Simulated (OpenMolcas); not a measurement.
# C2H5BO (SMILES B1CCO1): a chain of runs, part 2 of 3

OpenMolcas 26.06.

### 5 An energy scan at SC-NEVPT2(2,2)/ANO-RCC-VDZP (DKH2, RICD fitting, pt2 variant SC-NEVPT2) (run 4)

The input, step4.input:

```
>>> COPY $CurrDir/step2.RasOrb $Project.RasOrb
>>> ForEach K in (1, 2, 3, 4, 5, 6, 7, 8, 9)

&gateway
 coord=$CurrDir/point$K.xyz
 basis=ANO-RCC-VDZP
 group=NoSym
 ricd

&seward

&rasscf
 fileorb=$Project.RasOrb
 spin=1
 nactel=2 0 0
 inactive=14
 ras2=2
 orblisting=Nothing

&caspt2
 sc-nevpt2
 frozen=4
>>> EndDo
```

On the command line:

```console
$ export MOLCAS_MEM=1860
$ pymolcas step4.input > step4.log
```

The log of the run:

```text
--- Start Module: gateway ---

                                              &GATEWAY

                       available to each process: 1.9 GB of memory, 1 thread

++    Symmetry information:
      ---------------------

                    Character Table for C1

                             E
                    a        1  x, y, xy, Rz, z, xz, Ry, yz, Rx, I
--

++    Basis set information:
      ----------------------

      Basis set label: B.ANO-RCC...3S2P1D.

      Electronic valence basis set:
      ------------------
      Associated Effective Charge   5.000000 au
      Associated Actual Charge      5.000000 au
      Nuclear Model: Point charge

      Shell  nPrim  nBasis  Cartesian Spherical Contaminant
         s      14       3        X
         p       9       2        X
         d       5       1                 X

      Basis set label: C.ANO-RCC...3S2P1D.

      Electronic valence basis set:
      ------------------
      Associated Effective Charge   6.000000 au
      Associated Actual Charge      6.000000 au
      Nuclear Model: Point charge

      Shell  nPrim  nBasis  Cartesian Spherical Contaminant
         s      14       3        X
         p       9       2        X
         d       4       1                 X

      Basis set label: O.ANO-RCC...3S2P1D.

      Electronic valence basis set:
      ------------------
      Associated Effective Charge   8.000000 au
      Associated Actual Charge      8.000000 au
      Nuclear Model: Point charge

      Shell  nPrim  nBasis  Cartesian Spherical Contaminant
         s      14       3        X
         p       9       2        X
         d       4       1                 X

      Basis set label: H.ANO-RCC...2S1P.

      Electronic valence basis set:
      ------------------
      Associated Effective Charge   1.000000 au
      Associated Actual Charge      1.000000 au
      Nuclear Model: Point charge

      Shell  nPrim  nBasis  Cartesian Spherical Contaminant
         s       8       2        X
         p       4       1        X
--

++    Molecular structure info:
      -------------------------

                    ************************************************
                    **** Cartesian Coordinates / bohr, angstrom ****
                    ************************************************

     Center  Label                x              y              z                     x              y              z
        1      B1              -0.816475       0.659216      -2.244658             -0.432060       0.348842      -1.187822
        2      C2               0.900530       1.255046       0.123169              0.476540       0.664142       0.065178
        3      C3              -0.241998      -1.270761       0.967309             -0.128060      -0.672458       0.511878
[... 5 lines of this table left out ...]
        9      H9               1.079298      -2.842825       1.163463              0.571140      -1.504358       0.615678

                    ***************************************
                    *    InterNuclear Distances / bohr    *
                    ***************************************

               1 B1            2 C2            3 C3            4 O4            5 H5            6 H6
    1 B1       0.000000
    2 C2       2.984916        0.000000
    3 C3       3.790986        2.897870        0.000000
    4 O4       2.578206        4.122653        2.749479        0.000000
[... 4 lines of this table left out ...]
    9 H9       5.241520        4.231633        2.062931        3.961975        7.167179        5.769185

               7 H7            8 H8            9 H9
    7 H7       0.000000
    8 H8       5.769456        0.000000
    9 H9       4.687104        3.374234        0.000000

                    *******************************************
                    *    InterNuclear Distances / angstrom    *
                    *******************************************

               1 B1            2 C2            3 C3            4 O4            5 H5            6 H6
    1 B1       0.000000
    2 C2       1.579550        0.000000
    3 C3       2.006103        1.533487        0.000000
    4 O4       1.364328        2.181614        1.454961        0.000000
[... 4 lines of this table left out ...]
    9 H9       2.773693        2.239284        1.091656        2.096587        3.792708        3.052921

               7 H7            8 H8            9 H9
    7 H7       0.000000
    8 H8       3.053064        0.000000
    9 H9       2.480309        1.785568        0.000000

                    **************************************
                    *    Valence Bond Angles / degree    *
[... 162 lines left out ...]
                                         RASSCF iterations: Energy and convergence statistics
[... 22 lines left out ...]
      conf/sym  11     Coeff  Weight
[... 24 lines left out ...]
      Final state energy(ies):
[... 83 lines left out ...]
      Spin density orbitals for root   1 are written to the SPDORB.1 file
[... 93 lines left out ...]
      Reference energy:        -178.3542331030
[... 16 lines left out ...]
      Total energy:            -178.8963512733
[... 317 lines left out ...]
      Convergence after 10 iterations
[... 16 lines left out ...]
      Natural orbitals and occupation numbers for root  1
[... 23 lines left out ...]
::    RASSCF root number  1 Total energy:   -178.36419773
[... 90 lines left out ...]
 ###    WARNING: User changed nr of frozen orbitals.                         ###
[... 84 lines left out ...]
      Total energy:            -178.9055839553
[... 15 lines left out ...]
      Reference weight:           0.85071
[... 323 lines left out ...]
      Note: transformation to natural orbitals
[... 12 lines left out ...]
      *                                                    Final results                                                     *
[... 20 lines left out ...]
      Von Neumann Entropy (Root   1) =  0.08936
[... 135 lines left out ...]
      Imaginary shift                            0.00
[... 40 lines left out ...]
      Reference weight:           0.85047
[... 27 lines left out ...]
::    SC-NEVPT2 Root  1     Total energy:   -178.90128248
[... 312 lines left out ...]
      printout of CI-coefficients larger than  0.05 for root  1
[... 12 lines left out ...]
++    Final optimization conditions:
[... 46 lines left out ...]
      Dipole Moment (debye):
[... 124 lines left out ...]
 Compute H0 matrices for state    1
[... 29 lines left out ...]
  FINAL SC-NEVPT2 RESULT:
[... 241 lines left out ...]
      Nuclear repulsion energy =  110.28672348
[... 90 lines left out ...]
      energy=    -178.311875
[... 15 lines left out ...]
      RASSCF energy for state  1                   -178.31187463
[... 90 lines left out ...]
      Natural orbitals for root   1 are written to the RASORB.1 file
[... 92 lines left out ...]
  FINAL PC-NEVPT2 RESULT:
[... 15 lines left out ...]
      Reference energy:        -178.3118746334
[... 308 lines left out ...]
                                         RASSCF iterations: Energy and convergence statistics
[... 22 lines left out ...]
      conf/sym  11     Coeff  Weight
[... 24 lines left out ...]
      Final state energy(ies):
[... 81 lines left out ...]
      Spin density orbitals for root   1 are written to the SPDORB.1 file
[... 93 lines left out ...]
      Reference energy:        -178.2751288547
[... 16 lines left out ...]
      Total energy:            -178.8120847237
[... 315 lines left out ...]
      Convergence after 10 iterations
[... 16 lines left out ...]
      Natural orbitals and occupation numbers for root  1
[... 23 lines left out ...]
::    RASSCF root number  1 Total energy:   -178.24229763
[... 90 lines left out ...]
 ###    WARNING: User changed nr of frozen orbitals.                         ###
[... 84 lines left out ...]
      Total energy:            -178.7779169161
[... 15 lines left out ...]
      Reference weight:           0.84930
[... 321 lines left out ...]
      Note: transformation to natural orbitals
[... 12 lines left out ...]
      *                                                    Final results                                                     *
[... 20 lines left out ...]
      Von Neumann Entropy (Root   1) =  0.79317
[... 135 lines left out ...]
      Imaginary shift                            0.00
[... 40 lines left out ...]
      Reference weight:           0.84950
[... 27 lines left out ...]
::    SC-NEVPT2 Root  1     Total energy:   -178.75207183
[... 310 lines left out ...]
      printout of CI-coefficients larger than  0.05 for root  1
[... 12 lines left out ...]
++    Final optimization conditions:
[... 46 lines left out ...]
      Dipole Moment (debye):
[... 11 lines left out ...]
      LoProp population analysis for root number:  1
      -----------------------------------------------

++    LoProp analysis:
      ----------------

++    Static properties:
      ------------------

      LoProp Charges per center

                   B1       C2       C3       O4       H5       H6       H7       H8       H9
      Nuclear      5.0000   6.0000   6.0000   8.0000   1.0000   1.0000   1.0000   1.0000   1.0000
      Electronic  -4.7106  -6.3295  -5.9184  -8.4537  -1.0077  -0.8878  -0.8878  -0.9023  -0.9023

      Total        0.2894  -0.3295   0.0816  -0.4537  -0.0077   0.1122   0.1122   0.0977   0.0977
--

      Natural Bond Order analysis for root number:  1

++    Natural Bond Order analysis
      ---------------------------
      Based on LoProp computed density
      -------------------------------------------------------------------------------------
      Atom A       Atom B       Bond Order
      -------------------------------------------------------------------------------------
      NBO located      0.995 non-bonded electrons on atom B1
      NBO located      0.999 non-bonded electrons on atom C2
      NBO located      0.998 non-bonded electrons on atom C3
      NBO located      0.999 non-bonded electrons on atom O4
      The remaining   13.588 electrons are to be considered as diffuse
--

--

      Average orbitals are written to the RASORB file
      Natural orbitals for root   1 are written to the RASORB.1 file
      Spin density orbitals for root   1 are written to the SPDORB.1 file

--- Stop Module: rasscf /rc=_RC_ALL_IS_WELL_ ---
--- Module rasscf spent 2 seconds ---

--- Start Module: caspt2 ---

                                              &CASPT2

                       available to each process: 1.9 GB of memory, 1 thread

 ###############################################################################
 ###    WARNING: User changed nr of frozen orbitals.                         ###
 ###############################################################################

++    Wave function specifications:
      -----------------------------

      Number of closed shell electrons          20
      Number of electrons in active shells       2
      Max number of holes in RAS1 space          0
      Max number of electrons in RAS3 space      0
      Number of inactive orbitals               10
      Number of active orbitals                  2
      Number of secondary orbitals              65
      Spin quantum number                      0.0
      State symmetry                             1
      Number of CSFs                             3
      Number of CASSCF root(s) available         1
      NEVPT2 state passed to geometry opt.       1
      A file JOBMIX will be created
      This is a CASSCF or RASSCF reference function
--

++    Orbital specifications:
      -----------------------

      Symmetry species                           1
                                                 a
      Frozen orbitals                            4
      Inactive orbitals                         10
      Active orbitals                            2
      Secondary orbitals                        65
      Deleted orbitals                           0
      Number of basis functions                 81
--

++    NEVPT2 specifications:
      ----------------------

      Type of calculation                        SS-NEVPT2
      Internal contraction for energies          partially and strongly contracted
                                                 (PC-NEVPT2 and SC-NEVPT2)
      Denominator threshold for SC-NEVPT2        1.00E-09
      Fock operator                              state-specific
      0th-order Hamiltonian                      DYALL
      IPEA shift                                 0.00
      Real shift                                 0.00
      Imaginary shift                            0.00
      The input orbitals will be transformed to quasi-canonical
--

--------------------------------------------------------------------------------
 Estimated memory requirements:
  POLY3 :                   250070
  RHS:                      509666
  SIGMA :                   485950
  PRPCTL:                        0
 Available workspace:    232485612

++ NEVPT2 computation for group   1

********************************************************************************
 Multi-State initialization phase begins for group   1
--------------------------------------------------------------------------------
********************************************************************************
 Compute H0 matrices for state    1
--------------------------------------------------------------------------------
--------------------------------------------------------------------------------
 H0 matrices have been computed.

********************************************************************************
  NEVPT2 EQUATION SOLUTION
--------------------------------------------------------------------------------

  Total nr of NEVPT2 parameters:
   Before reduction:      323600
   After  reduction:      314025

 Variance of |WF0>:       1.8995068861
-----------------------------------------------------------------------------------------------------------------------------

  FINAL PC-NEVPT2 RESULT:

      Reference energy:        -178.2068865907
      E2 (Non-variational):      -0.5326459101
      E2 (Variational):          -0.5326459101
      Total energy:            -178.7395325008
      Residual norm:              0.0000000000
      Reference weight:           0.85002

      Contributions to the PC-NEVPT2 correlation energy
      Active & Virtual Only:         -0.0002058496
      One Inactive Excited:          -0.0241010471
      Two Inactive Excited:          -0.5083390135

  FINAL SC-NEVPT2 RESULT:

      Reference energy:        -178.2068865907
      E2 (Non-variational):      -0.5326233487
      E2 (Variational):          -0.5326233487
      Total energy:            -178.7395099395
      Residual norm:              0.0000000000
      Reference weight:           0.85006

      Contributions to the SC-NEVPT2 correlation energy
      Active & Virtual only:         -0.0002058563
      One Inactive Excited:          -0.0240803078
      Two Inactive Excited:          -0.5083371847

   (Skip denominator check etc. with SC-NEVPT2 wavefunction)

   (Skipping property calculation,
    use PROP keyword to activate)
--

  Total SC-NEVPT2 energies:
::    SC-NEVPT2 Root  1     Total energy:   -178.73950994

  A NEW JOBIPH FILE NAMED 'JOBMIX' IS PREPARED.
********************************************************************************
--- Stop Module: caspt2 /rc=_RC_ALL_IS_WELL_ ---

>>> END FOREACH

.##################.
.# Happy landing! #.
.##################.

    Timing: Wall=52.21 User=48.07 System=4.01
```

It took 53 s on 1 thread of Intel Xeon Platinum 8375C at 2.90GHz (Ice Lake), shared host; peak memory 0.085 GiB.

The scan, from its lowest point:

| H5–B1 (Å) | energy (kJ/mol) |
| --- | --- |
| 1.075 | 24.2 |
| 1.195 | 0.0 |
| 1.314 | 11.3 |
| 1.493 | 60.4 |
| 1.732 | 145.4 |
| 2.031 | 245.4 |
| 2.389 | 335.3 |
| 2.867 | 403.0 |
| 3.584 | 436.0 |

(Part 2 of 3 ends here.)
